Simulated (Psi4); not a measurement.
**SnCl2F2 (SMILES [F][Sn]([F])([Cl])[Cl]) at PBE0/def2-QZVPP (density fitting, core potential, sweep point 6)**

What is the vertical ionisation energy of SnCl2F2 at PBE0/def2-QZVPP (density fitting, core potential, sweep point 6)? 

The calculation is run with Psi4 1.11.

### Step 1. The system as given

The species is SnCl2F2 (5 atoms), meant as a singlet with charge 0. As SMILES, `[F][Sn]([F])([Cl])[Cl]`. The coordinates come from a PBE0-D4/def2-TZVP relaxation.

Bond lengths: F1–Sn2 1.887 Å, Sn2–F3 1.887 Å, Sn2–Cl4 2.271 Å, Sn2–Cl5 2.271 Å. Angles: F1–Sn2–F3 105.5°, F1–Sn2–Cl4 109.3°, F1–Sn2–Cl5 109.3°, F3–Sn2–Cl4 109.2°, F3–Sn2–Cl5 109.2°, Cl4–Sn2–Cl5 114.0°.

### Step 2. The energy at PBE0/def2-QZVPP (density fitting, core potential, sweep point 6)

Contents of input.in:

```
memory 1600 MB

molecule m {
  0 1
  F     -0.25700275    -0.60187777     3.53662244
  Sn     0.05971535    -0.06916398     0.02570028
  F      2.85159672    -2.04128216    -0.98851574
  Cl    -3.47274970    -1.49855282    -1.94641791
  Cl     0.91273772     4.07179288    -0.70562373
  units au
  symmetry c1
}

set globals {
  reference rks
  puream true
  scf_type df
  dft_radial_points 99
  dft_spherical_points 590
}

E, wfn = energy('pbe0/def2-QZVPP', return_wfn=True)
```

Command:

```console
psi4 -n 1 input.in input.out
```

input.out:

```text
[...]
    !!!  WARNING: ECP capability is in beta. Please check occupations closely.  !!!
[...]
  Running in c1 symmetry.
[...]
  Nuclear repulsion =  435.160609086283159
[...]
  Multiplicity = 1
[...]
  Nalpha       = 37
  Nbeta        = 37
[...]
    Number of basis functions: 336
[...]
   @DF-RKS iter   1: -1333.84251562503550   -1.21491e+00   2.99748e-03 ADIIS/DIIS
[...]
   @DF-RKS iter   9: -1334.21456868032556   -9.80581e-08   3.24624e-07 DIIS
[...]
    Orbital Energies [Eh]
    ---------------------
    Doubly Occupied:
       1A   -101.750275     2A   -101.750267     3A    -24.769922
       4A    -24.769893     5A     -9.572223     6A     -9.572218
       7A     -7.305452     8A     -7.305447     9A     -7.299214
      10A     -7.299209    11A     -7.299176    12A     -7.299171
      13A     -5.241146    14A     -3.575511    15A     -3.574614
      16A     -3.574083    17A     -1.235385    18A     -1.225907
      19A     -1.146937    20A     -1.138840    21A     -1.138530
      22A     -1.127698    23A     -1.103842    24A     -0.881735
      25A     -0.867216    26A     -0.578823    27A     -0.484950
      28A     -0.474878    29A     -0.472112    30A     -0.444249
      31A     -0.439173    32A     -0.437814    33A     -0.417648
      34A     -0.386866    35A     -0.385493    36A     -0.379484
[...]
  @DF-RKS Final Energy: -1334.21456868032556
   => Energetics <=
    Nuclear Repulsion Energy =            435.1606090862831593
    One-Electron Energy =               -2793.6679324336391801
    Two-Electron Energy =                1096.3486955976525223
    DFT Exchange-Correlation Energy =     -72.0559409306222562
    Empirical Dispersion Energy =           0.0000000000000000
    VV10 Nonlocal Energy =                  0.0000000000000000
    Total Energy =                      -1334.2145686803255558
[...]
 Multipole Moments:
 ------------------------------------------------------------------------------------
     Multipole            Electronic (a.u.)      Nuclear  (a.u.)        Total (a.u.)
 ------------------------------------------------------------------------------------
 L = 1.  Multiply by 2.5417464519 to convert [e a0] to [Debye]
 Dipole X            :          7.7774938           -8.1149821           -0.3374882
 Dipole Y            :         -7.8706714            8.2122981            0.3416267
 Dipole Z            :          7.8492775           -8.1894411           -0.3401636
 Magnitude           :                                                    0.5884882
[...]
```

Run time: 73 s. Hardware: 1 thread of AMD EPYC 7R43 (Zen 3), shared host; peak memory 1.3 GiB.

### Step 3. The doublet cation

Contents of input.dat:

```
memory 1600 MB

molecule {
  1 2
  F     -0.25700275    -0.60187777     3.53662244
  Sn     0.05971535    -0.06916398     0.02570028
  F      2.85159672    -2.04128216    -0.98851574
  Cl    -3.47274970    -1.49855282    -1.94641791
  Cl     0.91273772     4.07179288    -0.70562373
  units bohr
  symmetry c1
}

set reference uks
set puream true
set scf_type df
set dft_radial_points 99
set dft_spherical_points 590
set maxiter 100

energy_value, wavefunction = energy('pbe0/def2-QZVPP', return_wfn=True)
```

Command:

```console
psi4 -i input.dat -o output.dat -n 1
```

output.dat:

```text
[...]
    !!!  WARNING: ECP capability is in beta. Please check occupations closely.  !!!
[...]
  Running in c1 symmetry.
[...]
  Nuclear repulsion =  435.160609086283159
[...]
  Multiplicity = 2
[...]
  Nalpha       = 37
  Nbeta        = 36
[...]
    Number of basis functions: 336
[...]
   @DF-UKS iter   1: -1333.38359119650158   -7.55982e-01   2.92775e-03 ADIIS/DIIS
[...]
   @DF-UKS iter  13: -1333.76028991499743   -8.81867e-07   7.78208e-07 DIIS
[...]
   @S^2 Observed:                7.597681278E-01
[...]
    Orbital Energies [Eh]
    ---------------------
    Alpha Occupied:
       1A   -102.025382     2A   -102.025289     3A    -24.953841
       4A    -24.953529     5A     -9.844299     6A     -9.844211
       7A     -7.581613     8A     -7.581517     9A     -7.573743
      10A     -7.573657    11A     -7.568210    12A     -7.568124
      13A     -5.452799    14A     -3.788721    15A     -3.786263
      16A     -3.784018    17A     -1.424419    18A     -1.412658
      19A     -1.361568    20A     -1.350046    21A     -1.349796
      22A     -1.332568    23A     -1.302885    24A     -1.142744
      25A     -1.130087    26A     -0.789191    27A     -0.689139
      28A     -0.687554    29A     -0.669290    30A     -0.652975
      31A     -0.646666    32A     -0.627787    33A     -0.621376
      34A     -0.620991    35A     -0.619558    36A     -0.616245
[...]
  @DF-UKS Final Energy: -1333.76028991499743
   => Energetics <=
    Nuclear Repulsion Energy =            435.1606090862831593
    One-Electron Energy =               -2776.8854518235775686
    Two-Electron Energy =                1079.7460240879756839
    DFT Exchange-Correlation Energy =     -71.7814712656789595
    Empirical Dispersion Energy =           0.0000000000000000
    VV10 Nonlocal Energy =                  0.0000000000000000
    Total Energy =                      -1333.7602899149974292
[...]
 Multipole Moments:
 ------------------------------------------------------------------------------------
     Multipole            Electronic (a.u.)      Nuclear  (a.u.)        Total (a.u.)
 ------------------------------------------------------------------------------------
 L = 1.  Multiply by 2.5417464519 to convert [e a0] to [Debye]
 Dipole X            :          7.0660079           -8.1149821           -1.0489742
 Dipole Y            :         -7.1509937            8.2122981            1.0613045
 Dipole Z            :          7.1345244           -8.1894411           -1.0549167
 Magnitude           :                                                    1.8274472
[...]
```

It took 2.5 min on 1 thread of AMD EPYC 7R43 (Zen 3), shared host; peak memory 1.3 GiB.

### Step 4. Results

At PBE0/def2-QZVPP (density fitting, core potential, sweep point 6):

| quantity | value |
| --- | --- |
| singlet SnCl2F2: total energy | -1334.21457 Eh |
| singlet SnCl2F2: dipole moment | 1.50 D |
| singlet SnCl2F2: HOMO energy | -10.23 eV |
| singlet SnCl2F2: LUMO energy | -3.29 eV |
| singlet SnCl2F2: HOMO–LUMO gap | 6.94 eV |
| doublet cation: total energy | -1333.76029 Eh |
| doublet cation: HOMO energy (highest over α and β) | -15.93 eV |
| doublet cation: LUMO energy (lowest over α and β) | -14.49 eV |
| doublet cation: ⟨S²⟩ | 0.760 |
| vertical ionisation energy (to the doublet cation) | 12.362 eV |

What this shows: Removing an electron at fixed nuclei costs 12.36 eV (285 kcal/mol). The negative HOMO energy of the first species, 10.23 eV, lies 2.13 eV below that difference.
